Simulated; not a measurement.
# CdSe2: a trial structure relaxed, part 2 of 2

Where does CdSe2 go from the start given, 3R molybdenite type (R3m, No. 160)?

DFT PBE, scalar-relativistic, plane waves, PAW. Earlier steps stand in the parts before.

**4. Relaxing cell and atoms**

Contents of input.yaml:

```yaml
crystal:
  lattice:
    - [2.1559980558, 1.2447660579, 5.1287631299]
    - [-2.1559980558, 1.2447660579, 5.1287631299]
    - [0.0, -2.4895321158, 5.1287631299]
  atoms:
    - { symbol: Cd, position: [0.9998526976, 0.9998526976, 0.9998526976] }
    - { symbol: Se, position: [0.2473941296, 0.2473941296, 0.2473941296] }
    - { symbol: Se, position: [0.4194531727, 0.4194531727, 0.4194531727] }
basis:
  ecutwfc: 420
kpoints:
  mp_grid: { grid: [12, 12, 12] }
hamiltonian:
  xc: pbe
scf:
  occupations: { method: gaussian, width: 0.1 }
output:
  forces: true
  stress: true
  eigenvalues: true
relax:
  adjacent_minimum: "off"
  f_tol: 0.01
  max_steps: 80
  cell: { stress_tol: 0.05 }
```

On the command line:

```
> dft run input.yaml --threads 1 --pin off --max-ram 2560MiB --backend cpu --events-out ev --progress --plain --runs-dir out
```

Standard output:

```text
Warning: RAYON_NUM_THREADS=1 ignored (pool sized by the plan → 1); use --threads N
Engine: dft, x86_64-unknown-linux-gnu
Pseudopotentials: kind: paw
Pseudopotential: Cd, paw, valence charge 20, recommended cutoff 420 eV (normal), Cd.paw
Pseudopotential: Se, paw, valence charge 16, recommended cutoff 420 eV (normal), Se.paw
Functional definition: PBE
  parameter kappa = 0.804
  parameter beta = 0.06672455060314922
  exchange = pbe_x(kappa = kappa, mu = beta*pi^2/3)
  correlation = pbe_c(beta = beta)
Crystal: 3 atoms, lattice volume = 82.585 Å³
Basis set: ecut = 420 eV, 1607 PW (Γ), exchange–correlation on 80×80×80 points (8 copies of the dense FFT grid, shifted against one another)
Bands: 32, of which v1, the nominal top of the filled ones, is band 26 counted from 1 (25 counted from 0)
Symmetry: 6 space group operations
Space group: R3m (ITA 160), of the structure as read, at distance tolerance 4.4e-5 Å
k-points: 189 of 1728 (time reversal used)
Non-local potential: Cd, projectors of the file, l = 0: 3, l = 1: 2, l = 2: 2, l = 3: 1
Non-local potential: Se, projectors of the file, l = 0: 2, l = 1: 2, l = 2: 3, l = 3: 1
PAW form: soft (Blöchl's): semilocal exchange-correlation on the pseudo side does not see the compensation charge
PAW one-centre angular grid: Cd, 590 points (default); XC on 64 Gauss nodes
PAW one-centre angular grid: Se, 590 points (default); XC on 64 Gauss nodes
Initial density: superposition of atomic densities (neutral atoms: chi_scale 0, normalization atom), corrected by the library's trained network
Initial wavefunctions: pseudopotential atomic-orbital guess
Functional: x = pbe(κ = 0.804, μ = 0.2195149727645171), c = pbe(β = 0.06672455060314922)
SCF iter   1: F=—  HF=-19192.814585 eV  |F-HF|=—  |Δ(HF+E_count)|=         —  Δρ=3.09e-3  dr2=1.66e-2  ethr=1.77e-3  ⟨swp⟩=5.9  Hψ=23539  notcnv=0
preconditioner: auto → LDOS  [metal: Δε(μ)=0.009 eV  Ē_g=11.484 eV  σ=0.100 eV  W_gap=0.05  n_scr=22 (ndim 8)  ℏωp=20.0 eV  f_vac=0.127  D(μ)=0.81/eV (n_scr^D=2)  β→1.0]
SCF iter   2: F=—  HF=-19192.817528 eV  |F-HF|=—  |Δ(HF+E_count)|=   2.94e-3  Δρ=2.84e-3  dr2=1.80e-2  ethr=3.18e-5  ⟨swp⟩=2.0  Hψ=10714  notcnv=0  defer=242
SCF iter   3: F=—  HF=-19192.811972 eV  |F-HF|=—  |Δ(HF+E_count)|=   5.56e-3  Δρ=6.44e-4  dr2=6.02e-4  ethr=3.18e-5  ⟨swp⟩=2.0  Hψ=8780  notcnv=0  defer=242
SCF iter   4: F=—  HF=-19192.811786 eV  |F-HF|=—  |Δ(HF+E_count)|=   1.85e-4  Δρ=5.78e-5  dr2=2.88e-6  ethr=1.16e-6  ⟨swp⟩=2.0  Hψ=6902  notcnv=0  defer=242
SCF iter   5: F=—  HF=-19192.811798 eV  |F-HF|=—  |Δ(HF+E_count)|=   1.19e-5  Δρ=1.22e-5  dr2=1.91e-7  ethr=5.54e-9  ⟨swp⟩=2.0  Hψ=10000  notcnv=0  defer=236
SCF iter   6: F=-19192.811798 eV  HF=-19192.811798 eV  |F-HF|=2.55e-9  |Δ(HF+E_count)|=   1.78e-7  Δρ=2.93e-6  dr2=4.74e-9  ethr=1.92e-10  ⟨swp⟩=8.3  Hψ=26909  notcnv=0
SCF 1 converged in 6 iterations: F = -19192.811798 eV  dr2 = 4.74e-9
relax step   1: F+E_penalty+E_count = -19192.81179796 eV  Δ(F+E_penalty+E_count) = +0.000e0 eV  max|allowed force component| = 2.525e-2 eV/Å  Δτ_max = 0.0000 Å  P = -0.080 GPa  Ω = 82.585 Å³  (6 SCF iters, dr2 threshold 1.00e-7 eV, accepted)
Crystal: 3 atoms, lattice volume = 82.175 Å³
Initial density: handed on by an earlier stage of this run
Initial wavefunctions: those handed on with the density
iter 1 solved again at ethr=8.37e-7 eV; its pass at ethr=3.10e-3 eV (dr2=4.35e-4 eV) is discarded
SCF iter   1: F=—  HF=-19192.812511 eV  |F-HF|=—  |Δ(HF+E_count)|=         —  Δρ=4.39e-4  dr2=3.62e-4  ethr=8.37e-7  ⟨swp⟩=2.0  Hψ=27976  notcnv=0
preconditioner: auto → LDOS  [metal: Δε(μ)=0.014 eV  Ē_g=11.521 eV  σ=0.100 eV  W_gap=0.08  n_scr=22 (ndim 8)  ℏωp=20.1 eV  f_vac=0.124  D(μ)=0.90/eV (n_scr^D=2)  β→1.0]
SCF iter   2: F=—  HF=-19192.812522 eV  |F-HF|=—  |Δ(HF+E_count)|=   1.10e-5  Δρ=4.24e-4  dr2=3.79e-4  ethr=6.97e-7  ⟨swp⟩=2.0  Hψ=10232  notcnv=0
SCF iter   3: F=—  HF=-19192.812400 eV  |F-HF|=—  |Δ(HF+E_count)|=   1.22e-4  Δρ=3.03e-5  dr2=6.83e-7  ethr=6.97e-7  ⟨swp⟩=2.0  Hψ=7032  notcnv=0
SCF iter   4: F=—  HF=-19192.812399 eV  |F-HF|=—  |Δ(HF+E_count)|=   7.23e-7  Δρ=1.19e-5  dr2=9.13e-8  ethr=2.04e-10  ⟨swp⟩=6.7  Hψ=27802  notcnv=0
SCF iter   5: F=-19192.812399 eV  HF=-19192.812399 eV  |F-HF|=9.94e-9  |Δ(HF+E_count)|=   5.02e-8  Δρ=6.21e-6  dr2=2.07e-8  ethr=1.76e-10  ⟨swp⟩=2.0  Hψ=22005  notcnv=0
SCF 2 converged in 5 iterations: F = -19192.812399 eV  dr2 = 2.07e-8
relax step   2: F+E_penalty+E_count = -19192.81239896 eV  Δ(F+E_penalty+E_count) = -6.010e-4 eV  max|allowed force component| = 1.733e-2 eV/Å  Δτ_max = 0.0033 Å  P = +0.030 GPa  Ω = 82.175 Å³  energy of the carried Pulay correction = +6.960e-5 eV  (5 SCF iters, dr2 threshold 1.06e-7 eV, accepted)
Crystal: 3 atoms, lattice volume = 82.095 Å³
iter 1 solved again at ethr=1.62e-7 eV; its pass at ethr=3.10e-3 eV (dr2=8.44e-5 eV) is discarded
SCF iter   1: F=—  HF=-19192.812456 eV  |F-HF|=—  |Δ(HF+E_count)|=         —  Δρ=2.67e-4  dr2=8.49e-5  ethr=1.62e-7  ⟨swp⟩=2.3  Hψ=25763  notcnv=0
preconditioner: auto → LDOS  [metal: Δε(μ)=0.007 eV  Ē_g=11.515 eV  σ=0.100 eV  W_gap=0.04  n_scr=22 (ndim 8)  ℏωp=20.1 eV  f_vac=0.123  D(μ)=0.93/eV (n_scr^D=2)  β→1.0]
SCF iter   2: F=—  HF=-19192.812474 eV  |F-HF|=—  |Δ(HF+E_count)|=   1.78e-5  Δρ=2.30e-4  dr2=1.06e-4  ethr=1.62e-7  ⟨swp⟩=2.0  Hψ=10232  notcnv=0
SCF iter   3: F=—  HF=-19192.812439 eV  |F-HF|=—  |Δ(HF+E_count)|=   3.46e-5  Δρ=3.00e-5  dr2=1.52e-6  ethr=1.62e-7  ⟨swp⟩=2.0  Hψ=8190  notcnv=0
SCF iter   4: F=—  HF=-19192.812444 eV  |F-HF|=—  |Δ(HF+E_count)|=   4.71e-6  Δρ=4.08e-6  dr2=1.04e-8  ethr=3.61e-11  ⟨swp⟩=3.9  Hψ=29425  notcnv=0
SCF iter   5: F=-19192.812444 eV  HF=-19192.812444 eV  |F-HF|=3.30e-9  |Δ(HF+E_count)|=   2.40e-9  Δρ=2.21e-6  dr2=3.01e-9  ethr=2.01e-11  ⟨swp⟩=2.0  Hψ=22174  notcnv=0
SCF 3 converged in 5 iterations: F = -19192.812444 eV  dr2 = 3.01e-9
relax step   3: F+E_penalty+E_count = -19192.81244385 eV  Δ(F+E_penalty+E_count) = -4.489e-5 eV  max|allowed force component| = 1.140e-2 eV/Å  Δτ_max = 0.0043 Å  P = -0.053 GPa  Ω = 82.095 Å³  energy of the carried Pulay correction = +8.336e-5 eV  (5 SCF iters, dr2 threshold 1.88e-8 eV, accepted)
Crystal: 3 atoms, lattice volume = 82.038 Å³
iter 1 solved again at ethr=5.93e-9 eV; its pass at ethr=3.10e-3 eV (dr2=3.09e-6 eV) is discarded
SCF iter   1: F=—  HF=-19192.812475 eV  |F-HF|=—  |Δ(HF+E_count)|=         —  Δρ=4.67e-5  dr2=1.92e-6  ethr=5.93e-9  ⟨swp⟩=2.0  Hψ=27211  notcnv=0
preconditioner: auto → LDOS  [metal: Δε(μ)=0.011 eV  Ē_g=11.517 eV  σ=0.100 eV  W_gap=0.06  n_scr=22 (ndim 8)  ℏωp=20.1 eV  f_vac=0.123  D(μ)=0.92/eV (n_scr^D=2)  β→1.0]
SCF iter   2: F=—  HF=-19192.812471 eV  |F-HF|=—  |Δ(HF+E_count)|=   3.66e-6  Δρ=3.56e-5  dr2=1.87e-6  ethr=3.69e-9  ⟨swp⟩=2.0  Hψ=10232  notcnv=0
SCF iter   3: F=—  HF=-19192.812471 eV  |F-HF|=—  |Δ(HF+E_count)|=   6.38e-7  Δρ=5.58e-6  dr2=4.22e-8  ethr=3.60e-9  ⟨swp⟩=2.0  Hψ=8236  notcnv=0
SCF iter   4: F=-19192.812471 eV  HF=-19192.812471 eV  |F-HF|=3.86e-10  |Δ(HF+E_count)|=   7.24e-9  Δρ=9.29e-7  dr2=5.42e-10  ethr=2.40e-11  ⟨swp⟩=5.0  Hψ=24292  notcnv=0
SCF 4 converged in 4 iterations: F = -19192.812471 eV  dr2 = 5.42e-10
relax step   4: F+E_penalty+E_count = -19192.81247082 eV  Δ(F+E_penalty+E_count) = -2.697e-5 eV  max|allowed force component| = 1.250e-4 eV/Å  Δτ_max = 0.0007 Å  P = +0.002 GPa  Ω = 82.038 Å³  energy of the carried Pulay correction = +9.304e-5 eV  (4 SCF iters, dr2 threshold 1.25e-8 eV, accepted)
Initial wavefunctions: pseudopotential atomic-orbital guess (no wavefunctions were taken with the density)
iter 1 solved again at ethr=1.41e-7 eV; its pass at ethr=3.10e-3 eV (dr2=7.32e-5 eV) is discarded
SCF iter   1: F=—  HF=-19192.812371 eV  |F-HF|=—  |Δ(HF+E_count)|=         —  Δρ=1.31e-5  dr2=2.40e-8  ethr=1.41e-7  ⟨swp⟩=3.0  Hψ=36661  notcnv=0
eigensolver tolerance schedule: the retry pair's looser diagonalisation over-reported the residual by 3052.46 of it (diagonalisation noise at 0.16 of the residual, at the tolerance the schedule requests for it); recorded, not acted on — ethr = c·dr2/N_el stays at c = 1.0e-1
preconditioner: auto → LDOS  [metal: Δε(μ)=0.010 eV  Ē_g=11.517 eV  σ=0.100 eV  W_gap=0.06  n_scr=22 (ndim 8)  ℏωp=20.1 eV  f_vac=0.123  D(μ)=0.92/eV (n_scr^D=2)  β→1.0]
SCF iter   2: F=—  HF=-19192.812372 eV  |F-HF|=—  |Δ(HF+E_count)|=   1.04e-6  Δρ=6.22e-6  dr2=1.84e-8  ethr=4.61e-11  ⟨swp⟩=2.4  Hψ=11585  notcnv=0
SCF iter   3: F=—  HF=-19192.812372 eV  |F-HF|=—  |Δ(HF+E_count)|=   8.82e-9  Δρ=2.01e-6  dr2=2.14e-9  ethr=3.54e-11  ⟨swp⟩=2.0  Hψ=10972  notcnv=0
SCF iter   4: F=—  HF=-19192.812372 eV  |F-HF|=—  |Δ(HF+E_count)|=  7.89e-10  Δρ=2.99e-7  dr2=4.73e-11  ethr=4.11e-12  ⟨swp⟩=2.0  Hψ=10055  notcnv=0
SCF iter   5: F=-19192.812372 eV  HF=-19192.812372 eV  |F-HF|=3.64e-12  |Δ(HF+E_count)|=  1.46e-11  Δρ=6.86e-8  dr2=2.90e-12  ethr=1.00e-12  ⟨swp⟩=5.1  Hψ=25986  notcnv=0
SCF 5 converged in 5 iterations: F = -19192.812372 eV  dr2 = 2.90e-12
relax step   5: F+E_penalty+E_count = -19192.81237195 eV  Δ(F+E_penalty+E_count) = +9.887e-5 eV  max|allowed force component| = 1.200e-4 eV/Å  Δτ_max = 0.0000 Å  P = +0.003 GPa  Ω = 82.038 Å³  stress off target by 2.99e-3 GPa  SCF on the basis re-selected at this cell (its energy is not comparable with the rows above)  (5 SCF iters)
basis re-selected at this cell: Δ(F+E_penalty+E_count) = +9.887e-5 eV, ΔP = +0.000 GPa vs the last step (what re-selecting the basis moved, of the pressure what is left beyond the Pulay correction that the steps carried, after the strain that the cell walked since its last selection, with what the two solves' SCF thresholds leave and, on support functions, any second-order correction that the steps lacked; it is no measure of the basis error at this ecutwfc). This SCF's stress stands 2.99e-3 GPa from its target on what of the cell is left free (relax.cell.stress_tol is 5.00e-2 GPa) and its largest allowed force component is 1.20e-4 eV/Å (relax.f_tol is 1.00e-2 eV/Å): within both
SCF converged after 5 iterations
Free energy (F): -19192.812372 eV
Harris-Foulkes:  -19192.812372 eV  (|F-HF|=3.64e-12)
Internal energy: -19192.807760 eV  (E = F + TS)
E sigma→0 (E₀):  -19192.810066 eV
Entropy (-TS):   -0.004612 eV (-1.537 meV/atom)
Fermi energy:    7.965049 eV
--- Per-component energies (eV) ---
  E_band       = -1289.484041
  E_kinetic    = 738.893943
  E_local      = -8881.530889  (includes V_loc(G=0)·N_el)
  E_nonlocal   = -1156.002257
  E_hartree    = 4264.835111
  E_xc         = -383.367611
  E_vxc        = -415.520506  (∫ρ·V_xc dr)
  E_paw        = -7907.318858  (= ΣΔE_a)
  E_vpaw       = -104.993313  (= ΣTr[D̂ρ^β])
  E_aug_tail   = -0.001178  (compensation charges beyond the density's cutoff)
  E_ewald      = -5868.316020
  E_smearing   = -0.004612  (= −TS)
  E_closure    = 0.000000  (closes the sum)
  Σ components = -19192.812372   (vs F -19192.812372, Δ=0.00e0)
--- Forces (eV/Å), atoms counted from 1 ---
  atom   1  Cd     0.00000000    -0.00000000    -0.00011994
  atom   2  Se     0.00000000    -0.00000000     0.00003440
  atom   3  Se    -0.00000000     0.00000000     0.00008585
  max |Σ_I F_I| component: 3.07e-7 eV/Å
--- Stress (GPa, compression-positive) ---
        0.002271       0.000000       0.000000
        0.000000       0.002271      -0.000000
        0.000000      -0.000000       0.002994
  P = ⅓ Tr σ = 0.0025 GPa (0.025 kbar)
--- Band table (eV; the first three rows and the last of 189) ---
  k-point 0: bands = ["-94.5000", "-55.5838", "-55.5838", "-55.5474", "-39.9406", "-39.9024", "-39.8674", "-39.8674", "-39.8378", "-39.8378", "-39.6596", "-39.6596", "-39.6299", "-39.6299", "-6.2096", "-3.4979", "-0.6864", "-0.6864", "-0.5480", "-0.4851", "-0.4851", "3.1970", "6.4240", "6.4240", "7.1827", "7.1827", "7.9097", "9.1963", "13.3185", "13.3185", "13.5003", "16.3541"]
  k-point 1: bands = ["-94.5000", "-55.5838", "-55.5838", "-55.5474", "-39.9406", "-39.9024", "-39.8674", "-39.8674", "-39.8378", "-39.8378", "-39.6596", "-39.6596", "-39.6299", "-39.6299", "-6.1826", "-3.5157", "-0.6803", "-0.6742", "-0.5364", "-0.4890", "-0.4630", "3.2378", "5.8558", "6.3525", "7.0104", "7.1602", "8.4300", "9.3693", "13.1365", "13.4549", "13.5175", "15.7862"]
  k-point 2: bands = ["-94.5000", "-55.5838", "-55.5838", "-55.5474", "-39.9406", "-39.9024", "-39.8674", "-39.8674", "-39.8378", "-39.8378", "-39.6596", "-39.6596", "-39.6299", "-39.6299", "-6.1069", "-3.5639", "-0.6582", "-0.6401", "-0.5060", "-0.4995", "-0.4039", "3.3482", "4.9310", "6.1718", "6.6587", "7.0913", "9.1990", "9.6407", "12.8391", "13.5220", "13.8492", "15.3042"]
  k-point 188: bands = ["-94.5000", "-55.5838", "-55.5838", "-55.5474", "-39.9408", "-39.9023", "-39.8676", "-39.8676", "-39.8376", "-39.8376", "-39.6596", "-39.6596", "-39.6299", "-39.6299", "-5.7557", "-4.4306", "-0.6918", "-0.6918", "-0.4789", "-0.4789", "-0.4060", "4.6378", "5.9783", "5.9783", "7.5978", "7.8862", "7.8862", "8.5903", "12.3514", "12.9964", "12.9964", "16.2341"]
--- Relaxed structure (4 steps of the walk, 4 accepted, 1 SCFs on fresh bases) ---
  F+E_penalty+E_count = -19192.81237195 eV   max|allowed force component| = 1.200e-4 eV/Å   (the final SCF, on the basis selected at the relaxed cell)
  cell:  # Å, volume = 82.0383 Å³
    - [2.14783467256319, 1.2400529263791698, 5.133626618754023]
    - [-2.14783467256319, 1.2400529263791698, 5.133626618754023]
    - [-7.90425354846443e-34, -2.480105852758338, 5.133626618754023]
  atoms:
    - { symbol: Cd, position: [0.9998189209903653, 0.9998189209903653, 0.9998189209903653] }
    - { symbol: Se, position: [0.2469934665643429, 0.2469934665643429, 0.24699346656434293] }
    - { symbol: Se, position: [0.419887612345292, 0.419887612345292, 0.419887612345292] }
```

Run time: 1.8 min. Hardware: 1 thread of Intel Xeon 6975P-C (Granite Rapids), shared host; peak memory 0.7 GiB.

Relaxation path:

```csv
step,E - E(step 1) (eV/cell),largest force component (eV/Å),pressure (GPa),volume (Å³)
1,0.0000,0.0253,-0.08,82.58
2,-0.0006,0.0173,0.03,82.18
3,-0.0006,0.0114,-0.05,82.09
4,-0.0007,0.0001,0.00,82.04
5,-0.0006,0.0001,0.00,82.04
```

Step 1 is the start. Step 5 repeats the geometry before it on a plane-wave basis chosen anew for that cell, so its energy need not be comparable with the rows above.

Lengths and angles in the start's conventional setting:

|  | before | after | change |
| --- | --- | --- | --- |
| a (Å) | 4.312 | 4.296 | -0.4 % |
| b (Å) | 4.312 | 4.296 | -0.4 % |
| c (Å) | 15.386 | 15.401 | +0.1 % |
| volume (Å³/atom) | 27.53 | 27.35 | -0.7 % |
| shortest distance (Å) | 2.647 | 2.663 | +0.6 % |
| space group (0.01 Å) | R3m | R3m | same |

Forces and stress were held to the start's 6 operations: a distortion of lower symmetry was not tested.

**5. Results**

What follows sums up all 2 parts. Changes of volume or cell count from the first structure of part 1.

Formation energies count from the elements, computed with the same settings in runs not shown here.

| quantity | value |
| --- | --- |
| cell (conventional) | a = 4.296 Å, b = 4.296 Å, c = 15.401 Å, α = 90.00°, β = 90.00°, γ = 120.00° |
| space group | R3m (No. 160) |
| volume | 27.35 Å³/atom |
| gap on the mesh | none (metal) |
| formation energy from the elements | -0.066 eV/atom |

In words: The space group stayed R3m, and from the first guess the volume went from 24.76 to 27.35 Å³/atom. With -0.07 eV/atom it lies under the elements, which doesn't yet make it stable against other compounds of them. Spin polarisation is off in the runs that give these values; a magnetic solution could lie lower.
